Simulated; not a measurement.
**Ta³⁴⁺ in [Kr] 4d2.5 5p0.5: an all-electron calculation**

What are the levels of the tantalum ion Ta34+, how large are its shells, and how does its energy divide?

Program: a radial shooting solver on a logarithmic mesh, Libxc functionals. Level of theory: scalar-relativistic Kohn-Sham, LDA (Slater exchange, Perdew-Wang correlation), spin-polarised, spherical densities, point nucleus; open shells are filled with parallel spins first. These are calculated values, not measurements, unless marked.

### 1 The atom as given

| Property | Result |
| --- | --- |
| element | tantalum (Z = 73) |
| charge | +34 |
| electrons | 39 |
| configuration | [Kr] 4d2.5 5p0.5 |

In the logs a row gives level, spin channel, occupation and eigenvalue; Etot, Ekin, Encl (electron-nucleus), Eh (Hartree) and Exc are energies, all in hartree; err is the last residual, it the number of iterations.

### 2 The run

Settings of this run:

```text
Z 73
configuration [Kr] 4d2.5 5p0.5 5s0 4f0
relativity scalar-relativistic
functional lda,pw
spin polarised
nucleus point
c 137.035999084
```

The program printed:

```text
1s      1   1.0000       -2525.09476240
2s      1   1.0000        -476.63250163
2p      1   3.0000        -424.20367886
3s      1   1.0000        -147.61112882
3p      1   3.0000        -131.99633059
3d      1   5.0000        -114.08829094
4s      1   1.0000         -64.56786961
4p      1   3.0000         -58.84939137
4d      1   2.5000         -51.91990910
5p      1   0.5000         -33.32854519
5s      1   0.0000         -35.87346429
4f      1   0.0000         -44.85742259
1s      2   1.0000       -2525.08332661
2s      2   1.0000        -476.53215453
2p      2   3.0000        -424.11722374
3s      2   1.0000        -147.53789306
3p      2   3.0000        -131.91860078
3d      2   5.0000        -113.99339890
4s      2   1.0000         -64.31047841
4p      2   3.0000         -58.59356484
4d      2   0.0000         -51.66330531
5p      2   0.0000         -33.12243131
5s      2   0.0000         -35.66358026
4f      2   0.0000         -44.62949608
Etot -14940.44094730872
Ekin 16481.674868041875
Encl -34791.45974671171
Eh 3619.2931101580775
Exc -249.94917879696084
err 6.975002831760032e-10
it 14
```

### 3 Shells

From the orbitals of this run (lengths in bohr):

```
  level  occupation  energy (eV)      <r>  outermost maximum (interpolated)  90 % within  nodes
  1s up           1       -68711  0.01867                            0.0117       0.0340      0
1s down           1       -68711  0.01867                            0.0117       0.0340      0
  2s up           1     -12969.8  0.07897                            0.0669        0.122      1
2s down           1     -12967.1  0.07897                            0.0669        0.122      1
  2p up           3     -11543.2  0.07057                            0.0548        0.115      0
2p down           3     -11540.8  0.07056                            0.0548        0.115      0
  3s up           1      -4016.7   0.2033                             0.188        0.297      2
3s down           1      -4014.7   0.2032                             0.188        0.297      2
  3p up           3      -3591.8   0.2028                             0.186        0.303      1
3p down           3      -3589.7   0.2027                             0.186        0.302      1
  3d up           5      -3104.5   0.1831                             0.151        0.283      0
3d down           5      -3101.9   0.1830                             0.151        0.283      0
  4s up           1      -1757.0   0.4180                             0.408        0.592      3
4s down           1      -1750.0   0.4180                             0.408        0.592      3
  4p up           3      -1601.4   0.4312                             0.420        0.616      2
4p down           3      -1594.4   0.4312                             0.420        0.616      2
  4d up         2.5      -1412.8   0.4319                             0.415        0.629      1
4d down           0      -1405.8   0.4319                             0.415        0.629      1
  4f up           0      -1220.6   0.4064                             0.351        0.604      0
4f down           0      -1214.4   0.4059                             0.351        0.603      0
  5s up           0      -976.17   0.7291                             0.745         1.01      4
5s down           0      -970.46   0.7298                             0.745         1.01      4
  5p up         0.5      -906.92   0.7570                             0.776         1.05      3
5p down           0      -901.31   0.7580                             0.776         1.06      3
```

The radial density on a logarithmic grid:

```
r (bohr)  4πr²ρ (e/bohr)
0.000784           4.964
 0.00116           9.117
 0.00170           16.11
 0.00250           27.44
 0.00370           44.62
 0.00543           66.27
 0.00798           87.73
  0.0118           99.49
  0.0173           95.03
  0.0257           89.16
  0.0377           109.0
  0.0553           133.5
  0.0818           111.5
   0.120           103.9
   0.176           114.7
   0.261           54.29
   0.383           39.17
   0.567           17.39
   0.833           1.949
    1.22          0.1147
```

Slater integrals of the outer shells (eV):

```
integral  shells   value
      F0  5p, 5p  32.149
      F2  5p, 5p  16.987
      F0  5p, 4d  38.528
      F2  5p, 4d  14.096
      G1  5p, 4d   3.949
      G3  5p, 4d   4.093
      F0  5p, 4p  38.538
      F2  5p, 4p  14.111
      G0  5p, 4p   3.079
      G2  5p, 4p   4.024
```

X-ray form factor f at sin θ/λ (1/Å): 0.05: 38.94, 0.15: 38.46, 0.25: 37.53, 0.4: 35.45, 0.6: 31.87, 1: 24.43, 1.5: 17.77.

### 4 Results

| quantity | value |
| --- | --- |
| total energy | -14940.4409 hartree |
| exchange-correlation share of it | 1.67 % |
| −T/E | 1.1032 |
| highest occupied level | 5p up, -906.92 eV |
| most extended occupied level | 5p up, <r> = 0.757 bohr |
| radius at density 0.001 e/bohr³ | 1.40 bohr |
| maxima of the radial density | 4 |

**Reading.** The radial density shows 4 maxima for 5 occupied principal shells; where shells overlap, one shows as a shoulder or not at all. Relativity lifts −T/E to 1.103. This is not the tabulated ground configuration, so its levels and sizes aren't those of the ground state, and no measured value stands beside it.

The run behind this needed 0.2 s of wall time on one thread (processor not recorded).
